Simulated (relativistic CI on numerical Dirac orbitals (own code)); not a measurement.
**Ac²⁸⁺: one ion under different settings**

Aim: see what numerical and physical settings do to the SCF, the total energy and the lowest levels of Ac²⁸⁺.

Method: Dirac-Coulomb-Breit CI, KLI orbitals optimised for each configuration, model QED (radiative potential, 1s self-energy scaled to tabulated hydrogen-like ionisation energies), numerical settings as typed. Code: relativistic CI on numerical Dirac orbitals (own code) version 3.

**1. The atom as given**

* ion: Ac²⁸⁺ (Ac XXIX)
* nuclear charge: 89
* electrons: 61
* isotope: A = 227

**2. The usual input**

Input settings:

```ini
atom Ac  Z=89  charge=28  electrons=61
nucleus A=227  rms_radius_fm=5.6697
hamiltonian dirac-coulomb  breit=on  qed=on  c_scale=1
orbitals kli  potential=per-configuration
slater_scale 1
correlation none
mixing on
grid step=0.0125 r_max=6.9
scf mixing=0.4 start=green max_iterations=150 tolerance=2e-08 node_fill=0.05
configurations
  [Kr] 4d10 4f14 5s
  [Kr] 4d10 4f14 5p
  [Kr] 4d10 4f13 5s2
end
```

On the command line:

```bash
> python run_levels.py task.json out
```

One command runs all members of the session, one after another, from task.json.

From the run's result record (rounded, not every field):

```text
{
  "status": "converged",
  "levels [i, E_cm, J2, conf, term, w_term, w_jj]": [
    [0, 0, 1, "4f14 5s", "2S", 1, 1],
    [1, 500602.34, 1, "4f14 5p", "2P*", 1, 1],
    [2, 925814.65, 7, "4f13 5s2", "2F*", 1, 1],
    [3, 967494.76, 3, "4f14 5p", "2P*", 1, 1],
    [4, 998850.29, 5, "4f13 5s2", "2F*", 1, 1]
  ],
  "total_energy [Ha]": -25365.043389,
  "n_levels_all": 5,
  "overlap": 1.53668e-11,
  "scf_iterations": [12, 12, 12],
  "orbital_energies [Ha]": {"1s": -3948.75, "2s": -751.42, "2p1/2": -725.297, "2p3/2": -606.073, "3s": -208.189, "3p1/2": -196.241, "3p3/2": -168.951, "3d3/2": -149.695, "3d5/2": -144.052, "4s": -72.0715, "4p1/2": -66.7015, "4p3/2": -59.5717, "4d3/2": -50.906, "4d5/2": -49.5577, "4f5/2": -38.2045, "4f7/2": -37.8517, "5s": -34.0598},
  "configurations [conf, odd, states, E_av_Ha, breit_Ha, qed_Ha]": [
    ["4f14 5s", 0, 2, -25421.25999, 32.99, 23.22],
    ["4f14 5p", 1, 6, -25417.54078, 33, 23.2],
    ["4f13 5s2", 1, 14, -25416.95501, 33.02, 23.25]
  ],
  "scf_steps of the first configuration [iteration, E_Ha, residual, outer_eigenvalue_Ha]": [
    [1, -24984.52455, 8.49, -58.05],
    [2, -25323.48926, 4.19, -45.26],
    [3, -25417.42886, 0.588, -34.83],
    [4, -25420.43435, 0.416, -35.2],
    [5, -25421.25047, 0.0465, -34.13],
    [6, -25421.26036, 0.00738, -34.08],
    [7, -25421.25962, 0.00171, -34.06],
    [8, -25421.25994, 0.000257, -34.06],
    [9, -25421.26, 2.21e-05, -34.06],
    [10, -25421.25999, 3.85e-07, -34.06],
    [11, -25421.25999, 2.25e-08, -34.06],
    [12, -25421.25999, 5.44e-10, -34.06]
  ]
}
```

It took 0.34 s on 1 thread, shared host.

**3. Breit term off, grid step 0.04**

Input settings:

```ini
atom Ac  Z=89  charge=28  electrons=61
nucleus A=227  rms_radius_fm=5.6697
hamiltonian dirac-coulomb  breit=off  qed=on  c_scale=1
orbitals kli  potential=per-configuration
slater_scale 1
correlation none
mixing on
grid step=0.04 r_max=6.9
scf mixing=0.4 start=green max_iterations=150 tolerance=2e-08 node_fill=0.05
configurations
  [Kr] 4d10 4f14 5s
  [Kr] 4d10 4f14 5p
  [Kr] 4d10 4f13 5s2
end
```

Results of the run:

```text
{
  "status": "converged",
  "levels [i, E_cm, J2, conf, term, w_term]": [
    [0, 0, 1, "4f14 5s", "2S", 1],
    [1, 496587.06, 1, "4f14 5p", "2P*", 1],
    [2, 919082.1, 7, "4f13 5s2", "2F*", 1],
    [3, 968447.17, 3, "4f14 5p", "2P*", 1],
    [4, 994654.55, 5, "4f13 5s2", "2F*", 1]
  ],
  "total_energy [Ha]": -25398.034917,
  "n_levels_all": 5,
  "overlap": 5.45652e-08,
  "scf_iterations": [12, 12, 12],
  "orbital_energies [Ha]": {"1s": -3948.75, "2s": -751.42, "2p1/2": -725.297, "2p3/2": -606.073, "3s": -208.189, "3p1/2": -196.241, "3p3/2": -168.95, "3d3/2": -149.695, "3d5/2": -144.052, "4s": -72.0715, "4p1/2": -66.7015, "4p3/2": -59.5716, "4d3/2": -50.906, "4d5/2": -49.5577, "4f5/2": -38.2045, "4f7/2": -37.8517, "5s": -34.0598},
  "configurations [conf, odd, states, E_av_Ha, breit_Ha, qed_Ha]": [
    ["4f14 5s", 0, 2, -25421.25878, 0, 23.22],
    ["4f14 5p", 1, 6, -25417.53957, 0, 23.2],
    ["4f13 5s2", 1, 14, -25416.95379, 0, 23.25]
  ],
  "scf_steps of the first configuration [iteration, E_Ha, residual, outer_eigenvalue_Ha]": [
    [1, -24984.52321, 8.49, -58.05],
    [2, -25323.48802, 4.19, -45.26],
    [3, -25417.42765, 0.588, -34.83],
    [4, -25420.43469, 0.415, -35.2],
    [5, -25421.24916, 0.0468, -34.13],
    [6, -25421.25914, 0.0073, -34.08],
    [7, -25421.25839, 0.00177, -34.06],
    [8, -25421.25872, 0.000275, -34.06],
    [9, -25421.25878, 2.28e-05, -34.06],
    [10, -25421.25878, 3.64e-07, -34.06],
    [11, -25421.25878, 2.24e-08, -34.06],
    [12, -25421.25878, 7.15e-10, -34.06]
  ]
}
```

Wall time 0.12 s (1 thread, shared host).

**4. Tolerance 1e-05**

Input settings:

```ini
atom Ac  Z=89  charge=28  electrons=61
nucleus A=227  rms_radius_fm=5.6697
hamiltonian dirac-coulomb  breit=on  qed=on  c_scale=1
orbitals kli  potential=per-configuration
slater_scale 1
correlation none
mixing on
grid step=0.0125 r_max=6.9
scf mixing=0.4 start=green max_iterations=150 tolerance=1e-05 node_fill=0.05
configurations
  [Kr] 4d10 4f14 5s
  [Kr] 4d10 4f14 5p
  [Kr] 4d10 4f13 5s2
end
```

Results of the run:

```text
{
  "status": "converged",
  "levels [i, E_cm, J2, conf, term, w_term]": [
    [0, 0, 1, "4f14 5s", "2S", 1],
    [1, 500602.3, 1, "4f14 5p", "2P*", 1],
    [2, 925814.63, 7, "4f13 5s2", "2F*", 1],
    [3, 967494.73, 3, "4f14 5p", "2P*", 1],
    [4, 998850.27, 5, "4f13 5s2", "2F*", 1]
  ],
  "total_energy [Ha]": -25365.043389,
  "n_levels_all": 5,
  "overlap": 1.53703e-11,
  "scf_iterations": [10, 10, 10],
  "orbital_energies [Ha]": {"1s": -3948.75, "2s": -751.42, "2p1/2": -725.297, "2p3/2": -606.073, "3s": -208.189, "3p1/2": -196.241, "3p3/2": -168.951, "3d3/2": -149.695, "3d5/2": -144.052, "4s": -72.0715, "4p1/2": -66.7016, "4p3/2": -59.5717, "4d3/2": -50.906, "4d5/2": -49.5577, "4f5/2": -38.2045, "4f7/2": -37.8517, "5s": -34.0598},
  "configurations [conf, odd, states, E_av_Ha, breit_Ha, qed_Ha]": [
    ["4f14 5s", 0, 2, -25421.25999, 32.99, 23.22],
    ["4f14 5p", 1, 6, -25417.54078, 33, 23.2],
    ["4f13 5s2", 1, 14, -25416.95501, 33.02, 23.25]
  ],
  "scf_steps of the first configuration [iteration, E_Ha, residual, outer_eigenvalue_Ha]": [
    [1, -24984.52455, 8.49, -58.05],
    [2, -25323.48926, 4.19, -45.26],
    [3, -25417.42886, 0.588, -34.83],
    [4, -25420.43435, 0.416, -35.2],
    [5, -25421.25047, 0.0465, -34.13],
    [6, -25421.26036, 0.00738, -34.08],
    [7, -25421.25962, 0.00171, -34.06],
    [8, -25421.25994, 0.000257, -34.06],
    [9, -25421.26, 2.21e-05, -34.06],
    [10, -25421.25999, 3.85e-07, -34.06]
  ]
}
```

Run time: 0.31 s. Hardware: 1 thread, shared host.

**5. End of the grid 3.45, Slater scale 0.5**

Input settings:

```ini
atom Ac  Z=89  charge=28  electrons=61
nucleus A=227  rms_radius_fm=5.6697
hamiltonian dirac-coulomb  breit=on  qed=on  c_scale=1
orbitals kli  potential=per-configuration
slater_scale 0.5
correlation none
mixing on
grid step=0.0125 r_max=3.45
scf mixing=0.4 start=green max_iterations=150 tolerance=2e-08 node_fill=0.05
configurations
  [Kr] 4d10 4f14 5s
  [Kr] 4d10 4f14 5p
  [Kr] 4d10 4f13 5s2
end
```

Results of the run:

```text
{
  "status": "converged",
  "levels [i, E_cm, J2, conf, term, w_term]": [
    [0, 0, 1, "4f14 5s", "2S", 1],
    [1, 500602.34, 1, "4f14 5p", "2P*", 1],
    [2, 925975.34, 7, "4f13 5s2", "2F*", 1],
    [3, 967494.76, 3, "4f14 5p", "2P*", 1],
    [4, 998636.03, 5, "4f13 5s2", "2F*", 1]
  ],
  "total_energy [Ha]": -25365.043389,
  "n_levels_all": 5,
  "overlap": 1.53658e-11,
  "scf_iterations": [12, 12, 12],
  "orbital_energies [Ha]": {"1s": -3948.75, "2s": -751.42, "2p1/2": -725.297, "2p3/2": -606.073, "3s": -208.189, "3p1/2": -196.241, "3p3/2": -168.951, "3d3/2": -149.695, "3d5/2": -144.052, "4s": -72.0715, "4p1/2": -66.7015, "4p3/2": -59.5717, "4d3/2": -50.906, "4d5/2": -49.5577, "4f5/2": -38.2045, "4f7/2": -37.8517, "5s": -34.0598},
  "configurations [conf, odd, states, E_av_Ha, breit_Ha, qed_Ha]": [
    ["4f14 5s", 0, 2, -25421.25999, 32.99, 23.22],
    ["4f14 5p", 1, 6, -25417.54078, 33, 23.2],
    ["4f13 5s2", 1, 14, -25416.95501, 33.02, 23.25]
  ],
  "scf_steps of the first configuration [iteration, E_Ha, residual, outer_eigenvalue_Ha]": [
    [1, -24984.52455, 8.49, -58.05],
    [2, -25323.48926, 4.19, -45.26],
    [3, -25417.42886, 0.588, -34.83],
    [4, -25420.43319, 0.416, -35.2],
    [5, -25421.25055, 0.0463, -34.13],
    [6, -25421.26034, 0.0072, -34.08],
    [7, -25421.25963, 0.00168, -34.06],
    [8, -25421.25994, 0.000229, -34.06],
    [9, -25421.26, 2.21e-05, -34.06],
    [10, -25421.25999, 1.4e-07, -34.06],
    [11, -25421.25999, 2.25e-08, -34.06],
    [12, -25421.25999, 6.26e-10, -34.06]
  ]
}
```

Wall time 0.32 s (1 thread, shared host).

**6. Grid step 0.006, Slater scale 0.6, Breit term off**

Input settings:

```ini
atom Ac  Z=89  charge=28  electrons=61
nucleus A=227  rms_radius_fm=5.6697
hamiltonian dirac-coulomb  breit=off  qed=on  c_scale=1
orbitals kli  potential=per-configuration
slater_scale 0.6
correlation none
mixing on
grid step=0.006 r_max=6.9
scf mixing=0.4 start=green max_iterations=150 tolerance=2e-08 node_fill=0.05
configurations
  [Kr] 4d10 4f14 5s
  [Kr] 4d10 4f14 5p
  [Kr] 4d10 4f13 5s2
end
```

Results of the run:

```text
{
  "status": "converged",
  "levels [i, E_cm, J2, conf, term, w_term]": [
    [0, 0, 1, "4f14 5s", "2S", 1],
    [1, 496587.06, 1, "4f14 5p", "2P*", 1],
    [2, 919209.1, 7, "4f13 5s2", "2F*", 1],
    [3, 968448.04, 3, "4f14 5p", "2P*", 1],
    [4, 994481.61, 5, "4f13 5s2", "2F*", 1]
  ],
  "total_energy [Ha]": -25398.03604,
  "n_levels_all": 5,
  "overlap": 3.28469e-12,
  "scf_iterations": [12, 12, 12],
  "orbital_energies [Ha]": {"1s": -3948.75, "2s": -751.42, "2p1/2": -725.298, "2p3/2": -606.073, "3s": -208.189, "3p1/2": -196.241, "3p3/2": -168.951, "3d3/2": -149.695, "3d5/2": -144.052, "4s": -72.0715, "4p1/2": -66.7015, "4p3/2": -59.5717, "4d3/2": -50.906, "4d5/2": -49.5577, "4f5/2": -38.2045, "4f7/2": -37.8517, "5s": -34.0598},
  "configurations [conf, odd, states, E_av_Ha, breit_Ha, qed_Ha]": [
    ["4f14 5s", 0, 2, -25421.26026, 0, 23.22],
    ["4f14 5p", 1, 6, -25417.54104, 0, 23.2],
    ["4f13 5s2", 1, 14, -25416.95527, 0, 23.25]
  ],
  "scf_steps of the first configuration [iteration, E_Ha, residual, outer_eigenvalue_Ha]": [
    [1, -24984.5248, 8.49, -58.05],
    [2, -25323.48952, 4.19, -45.26],
    [3, -25417.42912, 0.588, -34.83],
    [4, -25420.43419, 0.416, -35.2],
    [5, -25421.25076, 0.0464, -34.13],
    [6, -25421.26062, 0.00735, -34.08],
    [7, -25421.25989, 0.0017, -34.06],
    [8, -25421.2602, 0.000246, -34.06],
    [9, -25421.26026, 2.21e-05, -34.06],
    [10, -25421.26026, 2.88e-07, -34.06],
    [11, -25421.26026, 2.25e-08, -34.06],
    [12, -25421.26026, 5.59e-10, -34.06]
  ]
}
```

It took 0.63 s on 1 thread, shared host.

**7. Comparison**

| setting | total energy less usual (Ha) | largest shift of a level among the lowest eight of both runs, same label and place (cm⁻¹) | SCF iterations | time | lowest level | kind of change |
| --- | --- | --- | --- | --- | --- | --- |
| usual | 0 | 0 | 36 | 0.34 s | 5s 2S1/2 | - |
| Breit term off, grid step 0.04 | -33 | 6730 | 36 | 0.12 s | 5s 2S1/2 | model term |
| tolerance 1e-05 | 7.36e-08 | 0.0400 | 30 | 0.31 s | 5s 2S1/2 | numerical |
| end of the grid 3.45, Slater scale 0.5 | 0 | 214 | 36 | 0.32 s | 5s 2S1/2 | model term |
| grid step 0.006, Slater scale 0.6, Breit term off | -33 | 6610 | 36 | 0.63 s | 5s 2S1/2 | model term |

**8. What came out**

| quantity | value |
| --- | --- |
| lowest level, usual settings | 5s 2S1/2 |
| total energy | -25365.0434 Ha |
| first excitation | 500602 cm⁻¹ |

In words: Among the runs whose levels can be followed, they move most under «Breit term off, grid step 0.04» (model term), by up to 6730 cm⁻¹. No visible change in the result comes from «tolerance 1e-05». Only the listed configurations are in the model.
